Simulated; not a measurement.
# Ta: one candidate structure, part 2 of 2

Where does Ta go from the start given, lonsdaleite type (P6_3/mmc, No. 194)?

DFT PBE, scalar-relativistic, plane waves, PAW.

## (4) The relaxation (candidate A)

The input, input.yaml:

```yaml
crystal:
  lattice:
    - [4.6331290077, 0.0, 0.0]
    - [-2.3165645038, 4.0124074196, 0.0]
    - [0.0, 0.0, 2.7065082447]
  atoms:
    - { symbol: Ta, position: [0.3333333333, 0.6666666667, 0.0] }
    - { symbol: Ta, position: [0.6666666667, 0.3333333333, 0.0] }
basis:
  ecutwfc: 420
kpoints:
  mp_grid: { grid: [15, 15, 20] }
hamiltonian:
  xc: pbe
scf:
  occupations: { method: gaussian, width: 0.1 }
output:
  forces: true
  stress: true
  eigenvalues: true
relax:
  adjacent_minimum: "off"
  f_tol: 0.01
  max_steps: 80
  cell: { stress_tol: 0.05 }
```

Standard output:

```text
Warning: RAYON_NUM_THREADS=1 ignored (pool sized by the plan → 1); use --threads N
Engine: dft, x86_64-unknown-linux-gnu
Pseudopotentials: kind: paw
Pseudopotential: Ta, paw, valence charge 13, recommended cutoff 420 eV (normal), Ta.paw
Functional definition: PBE
  parameter kappa = 0.804
  parameter beta = 0.06672455060314922
  exchange = pbe_x(kappa = kappa, mu = beta*pi^2/3)
  correlation = pbe_c(beta = beta)
Crystal: 2 atoms, lattice volume = 50.314 Å³
Basis set: ecut = 420 eV, 975 PW (Γ), exchange–correlation on 64×64×40 points (8 copies of the dense FFT grid, shifted against one another)
Bands: 17, of which v1, the nominal top of the filled ones, is band 13 counted from 1 (12 counted from 0)
Symmetry: 24 space group operations
Space group: P6/mmm (ITA 191), of the structure as read, at distance tolerance 3.7e-5 Å
k-points: 297 of 4500
Non-local potential: Ta, projectors of the file, l = 0: 3, l = 1: 2, l = 2: 2, l = 3: 1
PAW form: soft (Blöchl's): semilocal exchange-correlation on the pseudo side does not see the compensation charge
PAW one-centre angular grid: Ta, 590 points (default); XC on 64 Gauss nodes
Initial density: superposition of atomic densities (neutral atoms: chi_scale 0, normalization atom), corrected by the library's trained network
Initial wavefunctions: pseudopotential atomic-orbital guess
Functional: x = pbe(κ = 0.804, μ = 0.2195149727645171), c = pbe(β = 0.06672455060314922)
SCF iter   1: F=—  HF=-19860.724144 eV  |F-HF|=—  |Δ(HF+E_count)|=         —  Δρ=4.69e-3  dr2=6.84e-3  ethr=1.77e-3  ⟨swp⟩=5.4  Hψ=25001  notcnv=0
preconditioner: auto → LDOS  [metal: Δε(μ)=0.002 eV  Ē_g=3.775 eV  σ=0.100 eV  W_gap=0.01  n_scr=8 (ndim 8)  ℏωp=16.6 eV  f_vac=0.017  D(μ)=4.41/eV (n_scr^D=56)  β→1.0]
SCF iter   2: F=—  HF=-19860.727873 eV  |F-HF|=—  |Δ(HF+E_count)|=   3.73e-3  Δρ=1.79e-3  dr2=1.13e-3  ethr=2.63e-5  ⟨swp⟩=2.1  Hψ=9175  notcnv=0
preconditioner: auto → none  [metal: Δε(μ)=0.002 eV  Ē_g=3.777 eV  σ=0.100 eV  W_gap=0.01  n_scr=8 (ndim 8)  ℏωp=16.6 eV  f_vac=0.008  D(μ)=4.41/eV (n_scr^D=56)  β→0.5]
SCF iter   3: F=—  HF=-19860.728243 eV  |F-HF|=—  |Δ(HF+E_count)|=   3.70e-4  Δρ=4.84e-4  dr2=8.49e-5  ethr=4.36e-6  ⟨swp⟩=2.3  Hψ=7394  notcnv=0
SCF iter   4: F=—  HF=-19860.728269 eV  |F-HF|=—  |Δ(HF+E_count)|=   2.60e-5  Δρ=1.48e-4  dr2=4.18e-6  ethr=3.27e-7  ⟨swp⟩=2.2  Hψ=7227  notcnv=0
SCF iter   5: F=—  HF=-19860.728275 eV  |F-HF|=—  |Δ(HF+E_count)|=   5.14e-6  Δρ=2.79e-5  dr2=2.07e-7  ethr=1.61e-8  ⟨swp⟩=2.9  Hψ=9336  notcnv=0
SCF iter   6: F=-19860.728275 eV  HF=-19860.728275 eV  |F-HF|=8.51e-10  |Δ(HF+E_count)|=   1.26e-7  Δρ=2.42e-6  dr2=1.78e-9  ethr=3.85e-10  ⟨swp⟩=5.3  Hψ=21847  notcnv=0
SCF 1 converged in 6 iterations: F = -19860.728275 eV  dr2 = 1.78e-9
relax step   1: F+E_penalty+E_count = -19860.72827465 eV  Δ(F+E_penalty+E_count) = +0.000e0 eV  max|allowed force component| = 1.295e-16 eV/Å  Δτ_max = 0.0000 Å  P = +0.074 GPa  Ω = 50.314 Å³  (6 SCF iters, dr2 threshold 1.00e-7 eV, accepted)
Crystal: 2 atoms, lattice volume = 50.427 Å³
Basis set: ecut = 420 eV, 999 PW (Γ), exchange–correlation on 64×64×40 points (8 copies of the dense FFT grid, shifted against one another)
Initial density: handed on by an earlier stage of this run
Initial wavefunctions: those handed on with the density
iter 1 solved again at ethr=3.07e-6 eV; its pass at ethr=3.10e-3 eV (dr2=7.98e-4 eV) is discarded
SCF iter   1: F=—  HF=-19860.729355 eV  |F-HF|=—  |Δ(HF+E_count)|=         —  Δρ=1.41e-3  dr2=1.11e-3  ethr=3.07e-6  ⟨swp⟩=2.1  Hψ=32260  notcnv=0
preconditioner: auto → none  [metal: Δε(μ)=0.002 eV  Ē_g=3.778 eV  σ=0.100 eV  W_gap=0.01  n_scr=8 (ndim 8)  ℏωp=16.5 eV  f_vac=0.007  D(μ)=4.44/eV (n_scr^D=56)]
SCF iter   2: F=—  HF=-19860.729009 eV  |F-HF|=—  |Δ(HF+E_count)|=   3.46e-4  Δρ=3.11e-4  dr2=2.64e-5  ethr=3.07e-6  ⟨swp⟩=2.6  Hψ=7982  notcnv=0
SCF iter   3: F=—  HF=-19860.729006 eV  |F-HF|=—  |Δ(HF+E_count)|=   3.27e-6  Δρ=1.26e-4  dr2=3.22e-6  ethr=1.01e-7  ⟨swp⟩=1.7  Hψ=6024  notcnv=0
iter 4 did not close the SCF: its close was put off for the readings that it lacked (scf_convergence_deferred on its scf_iter line)
SCF iter   4: F=-19860.729007 eV  HF=-19860.729007 eV  |F-HF|=2.41e-9  |Δ(HF+E_count)|=   1.58e-6  Δρ=1.17e-5  dr2=4.95e-8  ethr=1.24e-8  ⟨swp⟩=2.2  Hψ=6191  notcnv=0
iter 5 did not close the SCF: its close was put off for the readings that it lacked (scf_convergence_deferred on its scf_iter line)
SCF iter   5: F=-19860.729007 eV  HF=-19860.729007 eV  |F-HF|=5.97e-10  |Δ(HF+E_count)|=   1.22e-8  Δρ=1.59e-6  dr2=1.17e-9  ethr=1.90e-10  ⟨swp⟩=2.7  Hψ=8405  notcnv=0
SCF iter   6: F=-19860.729007 eV  HF=-19860.729007 eV  |F-HF|=0.00e0  |Δ(HF+E_count)|=  1.96e-10  Δρ=3.57e-7  dr2=1.50e-11  ethr=4.49e-12  ⟨swp⟩=1.1  Hψ=13679  notcnv=0
the search or the solves at the SCF's close seem to have found levels that the self-consistency loop had missed (the run counts 2). By its estimate they hold under 1e-12 electrons; where the run keeps them, the occupations were computed again with them
SCF 2 converged in 6 iterations: F = -19860.729007 eV  dr2 = 1.50e-11
relax step   2: F+E_penalty+E_count = -19860.72900711 eV  Δ(F+E_penalty+E_count) = -7.325e-4 eV  max|allowed force component| = 2.591e-16 eV/Å  Δτ_max = 0.0000 Å  P = +0.059 GPa  Ω = 50.427 Å³  energy of the carried Pulay correction = -2.922e-5 eV  (6 SCF iters, dr2 threshold 2.00e-7 eV, accepted)
Crystal: 2 atoms, lattice volume = 50.452 Å³
iter 1 solved again at ethr=1.23e-7 eV; its pass at ethr=3.10e-3 eV (dr2=3.21e-5 eV) is discarded
SCF iter   1: F=—  HF=-19860.729147 eV  |F-HF|=—  |Δ(HF+E_count)|=         —  Δρ=3.72e-4  dr2=7.77e-5  ethr=1.23e-7  ⟨swp⟩=3.1  Hψ=31629  notcnv=0
eigensolver tolerance schedule calibrated: the retry pair's looser diagonalisation under-reported the residual by θ = 0.59 (0.13/decade); ethr = c·dr2/N_el runs at the constant in force after the calibration composes with the one it found (an armed cap, an earlier calibration), c = 5.6e-2
preconditioner: auto → none  [metal: Δε(μ)=0.005 eV  Ē_g=3.771 eV  σ=0.100 eV  W_gap=0.03  n_scr=8 (ndim 8)  ℏωp=16.5 eV  f_vac=0.005  D(μ)=4.46/eV (n_scr^D=56)]
SCF iter   2: F=—  HF=-19860.729117 eV  |F-HF|=—  |Δ(HF+E_count)|=   3.05e-5  Δρ=7.96e-5  dr2=1.36e-6  ethr=1.23e-7  ⟨swp⟩=2.6  Hψ=8843  notcnv=0
iter 3 did not close the SCF: its close was put off for the readings that it lacked (scf_convergence_deferred on its scf_iter line)
SCF iter   3: F=-19860.729117 eV  HF=-19860.729117 eV  |F-HF|=1.05e-7  |Δ(HF+E_count)|=   2.68e-7  Δρ=3.40e-5  dr2=1.98e-7  ethr=2.93e-9  ⟨swp⟩=2.2  Hψ=6672  notcnv=0
iter 4 did not close the SCF: its close was put off for the readings that it lacked (scf_convergence_deferred on its scf_iter line)
SCF iter   4: F=-19860.729117 eV  HF=-19860.729117 eV  |F-HF|=7.28e-12  |Δ(HF+E_count)|=   1.16e-7  Δρ=1.66e-6  dr2=1.11e-9  ethr=4.26e-10  ⟨swp⟩=2.0  Hψ=6516  notcnv=0
iter 5 did not close the SCF: its close was put off for the readings that it lacked (scf_convergence_deferred on its scf_iter line)
SCF iter   5: F=-19860.729117 eV  HF=-19860.729117 eV  |F-HF|=2.18e-11  |Δ(HF+E_count)|=  2.33e-10  Δρ=3.37e-7  dr2=5.36e-11  ethr=2.40e-12  ⟨swp⟩=2.0  Hψ=8898  notcnv=0
SCF iter   6: F=-19860.729117 eV  HF=-19860.729117 eV  |F-HF|=0.00e0  |Δ(HF+E_count)|=  3.64e-12  Δρ=4.86e-8  dr2=4.45e-13  ethr=1.00e-12  ⟨swp⟩=1.0  Hψ=11404  notcnv=0
SCF 3 converged in 6 iterations: F = -19860.729117 eV  dr2 = 4.45e-13
relax step   3: F+E_penalty+E_count = -19860.72911708 eV  Δ(F+E_penalty+E_count) = -1.100e-4 eV  max|allowed force component| = 1.850e-16 eV/Å  Δτ_max = 0.0000 Å  P = -0.047 GPa  Ω = 50.452 Å³  energy of the carried Pulay correction = -3.440e-5 eV  (6 SCF iters, dr2 threshold 2.00e-7 eV, accepted)
Crystal: 2 atoms, lattice volume = 50.417 Å³
iter 1 solved again at ethr=3.91e-9 eV; its pass at ethr=3.10e-3 eV (dr2=1.02e-6 eV) is discarded
SCF iter   1: F=—  HF=-19860.729134 eV  |F-HF|=—  |Δ(HF+E_count)|=         —  Δρ=2.92e-5  dr2=9.45e-7  ethr=3.91e-9  ⟨swp⟩=3.1  Hψ=33733  notcnv=0
preconditioner: auto → none  [metal: Δε(μ)=0.004 eV  Ē_g=3.774 eV  σ=0.100 eV  W_gap=0.02  n_scr=8 (ndim 8)  ℏωp=16.5 eV  f_vac=0.005  D(μ)=4.45/eV (n_scr^D=56)]
SCF iter   2: F=—  HF=-19860.729128 eV  |F-HF|=—  |Δ(HF+E_count)|=   6.16e-6  Δρ=9.45e-6  dr2=5.98e-8  ethr=3.63e-9  ⟨swp⟩=2.0  Hψ=6450  notcnv=0
iter 3 did not close the SCF: its close was put off for the readings that it lacked (scf_convergence_deferred on its scf_iter line)
SCF iter   3: F=-19860.729128 eV  HF=-19860.729128 eV  |F-HF|=1.82e-9  |Δ(HF+E_count)|=   2.84e-9  Δρ=2.78e-6  dr2=2.33e-9  ethr=2.30e-10  ⟨swp⟩=2.0  Hψ=6330  notcnv=0
iter 4 did not close the SCF: its close was put off for the readings that it lacked (scf_convergence_deferred on its scf_iter line)
SCF iter   4: F=-19860.729128 eV  HF=-19860.729128 eV  |F-HF|=3.64e-12  |Δ(HF+E_count)|=   1.98e-9  Δρ=3.05e-7  dr2=3.32e-11  ethr=8.98e-12  ⟨swp⟩=2.1  Hψ=6369  notcnv=0
iter 5 did not close the SCF: its close was put off for the readings that it lacked (scf_convergence_deferred on its scf_iter line)
SCF iter   5: F=-19860.729128 eV  HF=-19860.729128 eV  |F-HF|=3.64e-12  |Δ(HF+E_count)|=  1.46e-11  Δρ=4.81e-8  dr2=1.17e-12  ethr=1.00e-12  ⟨swp⟩=1.0  Hψ=5063  notcnv=0
SCF iter   6: F=-19860.729128 eV  HF=-19860.729128 eV  |F-HF|=0.00e0  |Δ(HF+E_count)|=  3.64e-12  Δρ=1.52e-8  dr2=4.65e-14  ethr=1.00e-12  ⟨swp⟩=1.1  Hψ=11308  notcnv=0
SCF 4 converged in 6 iterations: F = -19860.729128 eV  dr2 = 4.65e-14
relax step   4: F+E_penalty+E_count = -19860.72912825 eV  Δ(F+E_penalty+E_count) = -1.118e-5 eV  max|allowed force component| = 1.573e-16 eV/Å  Δτ_max = 0.0000 Å  P = +0.019 GPa  Ω = 50.417 Å³  energy of the carried Pulay correction = -2.613e-5 eV  (6 SCF iters, dr2 threshold 8.30e-9 eV, accepted)
Initial wavefunctions: pseudopotential atomic-orbital guess (no wavefunctions were taken with the density)
iter 1 solved again at ethr=2.12e-8 eV; its pass at ethr=3.10e-3 eV (dr2=5.51e-6 eV) is discarded
SCF iter   1: F=—  HF=-19860.729163 eV  |F-HF|=—  |Δ(HF+E_count)|=         —  Δρ=8.26e-6  dr2=3.52e-9  ethr=2.12e-8  ⟨swp⟩=3.5  Hψ=38840  notcnv=0
SCF iter   2: F=—  HF=-19860.729157 eV  |F-HF|=—  |Δ(HF+E_count)|=   5.72e-6  Δρ=4.08e-6  dr2=8.35e-10  ethr=1.35e-11  ⟨swp⟩=2.5  Hψ=9500  notcnv=0
SCF iter   3: F=—  HF=-19860.729157 eV  |F-HF|=—  |Δ(HF+E_count)|=   2.13e-9  Δρ=4.50e-7  dr2=7.64e-11  ethr=3.21e-12  ⟨swp⟩=2.8  Hψ=8715  notcnv=0
iter 4 did not close the SCF: its close was put off for the readings that it lacked (scf_convergence_deferred on its scf_iter line)
SCF iter   4: F=-19860.729157 eV  HF=-19860.729157 eV  |F-HF|=3.64e-12  |Δ(HF+E_count)|=  7.28e-12  Δρ=1.09e-7  dr2=4.20e-12  ethr=1.00e-12  ⟨swp⟩=1.0  Hψ=5050  notcnv=0
iter 5 did not close the SCF: its close was put off for the readings that it lacked (scf_convergence_deferred on its scf_iter line)
SCF iter   5: F=-19860.729157 eV  HF=-19860.729157 eV  |F-HF|=7.28e-12  |Δ(HF+E_count)|=  1.09e-11  Δρ=1.75e-8  dr2=9.88e-14  ethr=1.00e-12  ⟨swp⟩=1.0  Hψ=5049  notcnv=0
iter 6 did not close the SCF: its close was put off for the readings that it lacked (scf_convergence_deferred on its scf_iter line)
SCF iter   6: F=-19860.729157 eV  HF=-19860.729157 eV  |F-HF|=3.64e-12  |Δ(HF+E_count)|=  1.09e-11  Δρ=4.97e-9  dr2=1.01e-14  ethr=1.00e-12  ⟨swp⟩=1.0  Hψ=5049  notcnv=0
iter 7 did not close the SCF: its close was put off for the readings that it lacked (scf_convergence_deferred on its scf_iter line)
SCF iter   7: F=-19860.729157 eV  HF=-19860.729157 eV  |F-HF|=3.64e-12  |Δ(HF+E_count)|=  7.28e-12  Δρ=1.43e-9  dr2=7.89e-16  ethr=1.00e-12  ⟨swp⟩=1.0  Hψ=5049  notcnv=0
SCF iter   8: F=-19860.729157 eV  HF=-19860.729157 eV  |F-HF|=1.09e-11  |Δ(HF+E_count)|=  7.28e-12  Δρ=4.11e-10  dr2=8.82e-17  ethr=1.00e-12  ⟨swp⟩=2.0  Hψ=12607  notcnv=0
SCF 5 converged in 8 iterations: F = -19860.729157 eV  dr2 = 8.82e-17
relax step   5: F+E_penalty+E_count = -19860.72915699 eV  Δ(F+E_penalty+E_count) = -2.874e-5 eV  max|allowed force component| = 1.110e-16 eV/Å  Δτ_max = 0.0000 Å  P = +0.020 GPa  Ω = 50.417 Å³  stress off target by 2.27e-2 GPa  SCF on the basis re-selected at this cell (its energy is not comparable with the rows above)  (8 SCF iters)
basis re-selected at this cell: Δ(F+E_penalty+E_count) = -2.874e-5 eV, ΔP = +0.001 GPa vs the last step (what re-selecting the basis moved, of the pressure what is left beyond the Pulay correction that the steps carried, after the strain that the cell walked since its last selection, with what the two solves' SCF thresholds leave and, on support functions, any second-order correction that the steps lacked; it is no measure of the basis error at this ecutwfc). This SCF's stress stands 2.27e-2 GPa from its target on what of the cell is left free (relax.cell.stress_tol is 5.00e-2 GPa) and its largest allowed force component is 1.11e-16 eV/Å (relax.f_tol is 1.00e-2 eV/Å): within both
SCF converged after 8 iterations
Free energy (F): -19860.729157 eV
Harris-Foulkes:  -19860.729157 eV  (|F-HF|=1.09e-11)
Internal energy: -19860.706898 eV  (E = F + TS)
E sigma→0 (E₀):  -19860.718028 eV
Entropy (-TS):   -0.022259 eV (-11.129 meV/atom)
Fermi energy:    12.212703 eV
--- Per-component energies (eV) ---
  E_band       = -374.295225
  E_kinetic    = 728.193137
  E_local      = -1830.393507  (includes V_loc(G=0)·N_el)
  E_nonlocal   = 33.029404
  E_hartree    = 661.862425
  E_xc         = -433.369350
  E_vxc        = -403.432248  (∫ρ·V_xc dr)
  E_paw        = -16793.298103  (= ΣΔE_a)
  E_vpaw       = -225.417183  (= ΣTr[D̂ρ^β])
  E_aug_tail   = 0.000321  (compensation charges beyond the density's cutoff)
  E_ewald      = -2226.731226
  E_smearing   = -0.022259  (= −TS)
  E_closure    = 0.000000  (closes the sum)
  Σ components = -19860.729157   (vs F -19860.729157, Δ=0.00e0)
--- Forces (eV/Å), atoms counted from 1 ---
  atom   1  Ta     0.00000000     0.00000000     0.00000000
  atom   2  Ta    -0.00000000    -0.00000000     0.00000000
  max |Σ_I F_I| component: 1.85e-17 eV/Å
--- Stress (GPa, compression-positive) ---
        0.022738       0.000000       0.000000
        0.000000       0.022738       0.000000
        0.000000       0.000000       0.013335
  P = ⅓ Tr σ = 0.0196 GPa (0.196 kbar)
--- Band table (eV; the first three rows and the last of 297) ---
  k-point 0: bands = ["-55.1224", "-54.9571", "-22.0976", "-22.0976", "-21.1674", "-21.1674", "-21.0296", "-20.8377", "5.9203", "9.8570", "10.5152", "11.9665", "11.9665", "12.4175", "12.4175", "15.7310", "15.7310"]
  k-point 1: bands = ["-55.1199", "-54.9547", "-22.0935", "-22.0935", "-21.1642", "-21.1642", "-21.0658", "-20.8711", "6.0089", "9.9421", "10.6718", "11.9905", "11.9905", "12.3967", "12.3967", "15.4735", "15.4735"]
  k-point 2: bands = ["-55.1125", "-54.9476", "-22.0814", "-22.0814", "-21.1702", "-21.1548", "-21.1548", "-20.9672", "6.2638", "10.1970", "11.1362", "12.0611", "12.0611", "12.3174", "12.3174", "14.9201", "14.9201"]
  k-point 296: bands = ["-54.9376", "-54.9376", "-22.2434", "-22.2434", "-22.0309", "-21.4848", "-21.4848", "-20.9141", "8.8536", "10.6503", "10.6503", "11.2159", "12.1111", "12.1111", "14.8263", "16.4460", "16.4460"]
--- Relaxed structure (4 steps of the walk, 4 accepted, 1 SCFs on fresh bases) ---
  F+E_penalty+E_count = -19860.72915699 eV   max|allowed force component| = 1.110e-16 eV/Å   (the final SCF, on the basis selected at the relaxed cell)
  cell:  # Å, volume = 50.4168 Å³
    - [4.646456595807815, -2.8950556412911632e-11, 0.0]
    - [-2.3232282978788357, 4.023949449565807, 0.0]
    - [0.0, 0.0, 2.696502262410703]
  atoms:
    - { symbol: Ta, position: [0.33333333333333337, 0.6666666666666667, 0.0] }
    - { symbol: Ta, position: [0.6666666666666667, 0.33333333333333337, 0.0] }
```

Wall time 34 s (1 thread of an x86-64 CPU, shared host); peak memory 0.53 GiB.

Relaxation path:

| step | E - E(step 1) (eV/cell) | largest force component (eV/Å) | pressure (GPa) | volume (Å³) |
| --- | --- | --- | --- | --- |
| 1 | 0.0000 | 0.0000 | 0.07 | 50.31 |
| 2 | -0.0007 | 0.0000 | 0.06 | 50.43 |
| 3 | -0.0008 | 0.0000 | -0.05 | 50.45 |
| 4 | -0.0009 | 0.0000 | 0.02 | 50.42 |
| 5 | -0.0009 | 0.0000 | 0.02 | 50.42 |

Step 1 is the start. Step 5 repeats the geometry before it on a plane-wave basis chosen anew for that cell, so its energy need not be comparable with the rows above.

|  | before | after | change |
| --- | --- | --- | --- |
| a (Å) | 4.633 | 4.646 | +0.3 % |
| b (Å) | 4.633 | 4.646 | +0.3 % |
| c (Å) | 2.707 | 2.697 | -0.4 % |
| volume (Å³/atom) | 25.16 | 25.21 | +0.2 % |
| shortest distance (Å) | 2.675 | 2.683 | +0.3 % |
| space group (0.01 Å) | P6/mmm | P6/mmm | same |

Forces and stress were held to the start's 24 operations: a distortion of lower symmetry was not tested.

## (5) Ranking

What follows sums up all 2 parts. Changes of volume or cell count from the first structure of part 1.

Rows marked E are candidates relaxed earlier by the same steps.

```
candidate                                 start  space group at the end  atoms  volume (Å³/atom)  energy above the lowest (meV/atom)  gap on the mesh (eV)
       E1     alpha-gallium type (Cmce, No. 64)                    Fmmm      2             19.12                                 0.0                  0.00
        A  lonsdaleite type (P6_3/mmc, No. 194)                  P6/mmm      2             25.21                              1482.5                  0.00
```

In words: The lowest is E1, in Fmmm; A follows 1483 meV/atom higher. Other structures, not tried here, may lie lower. Candidate A ended in another space group than at the start: P6_3/mmc to P6/mmm. The runs treat Ta without spin-orbit coupling.
